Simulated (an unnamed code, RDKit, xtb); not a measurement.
**C4H5ClO3: which of the isomers drawn lies lowest?**

Which of a sample of isomers of C4H5ClO3 is the most stable in the gas at 298.15 K, and what are its properties? The sample is small against all isomers, and the most stable one of this formula need not be in it.

Plan: many cheap relaxations first (GFN2-xTB), then density-functional screening, relaxation at PBE0-D3(BJ)/def2-SVP, vibrations (at GFN2-xTB) and a final energy. The numbers are computed, not measured.

## Step 1: Possible bonding patterns

Isomers were taken from a list of plausible structures; this is a sample, not all of them. That gives 6 candidates.

| label | SMILES | spin |
| --- | --- | --- |
| c202 | CO/C(=C/Cl)C(=O)O | singlet |
| c465 | C=C(Cl)OCOC=O | singlet |
| c467 | O=C1OCC(Cl)CO1 | singlet |
| c816 | O=C(O)CO/C=C/Cl | singlet |
| c989 | CO/C(=C\Cl)OC=O | singlet |
| c994 | O=C1OC[C@H](CCl)O1 | singlet |

Candidates are built by distance geometry, with a force field where one applies, in up to four conformers (letters a to d).

Q: Predict the outcome of this search (final energies at CCSD(T)/def2-SVP + MP2/def2-TZVPP - MP2/def2-SVP).

| quantity | value |
| --- | --- |
| lowest structure found | O=C1OC[C@H](CCl)O1, singlet |
| next finalist | O=C1OCC(Cl)CO1, singlet, 7.7 kcal/mol higher in G |
| share at equilibrium, among the finalists | 100.0 % |

The lowest structure found is `O=C1OC[C@H](CCl)O1`. Among the finalists first place is clear (7.7 kcal/mol); structures outside the list aren't covered. r2SCAN-D4/def2-SVP, PBE0-D3(BJ)/def2-SVP, HF/def2-SVP and MP2/def2-SVP already put its bonding pattern lowest among the structures in one piece. One minimum inside the window was never screened. Lowest found is not proven lowest: the search is finite, and each finalist counts with one conformer. Only 6 drawn patterns were tried, so whole families of isomers are missing, and the result ranks this sample alone.

One program was a development build of the unnamed code.
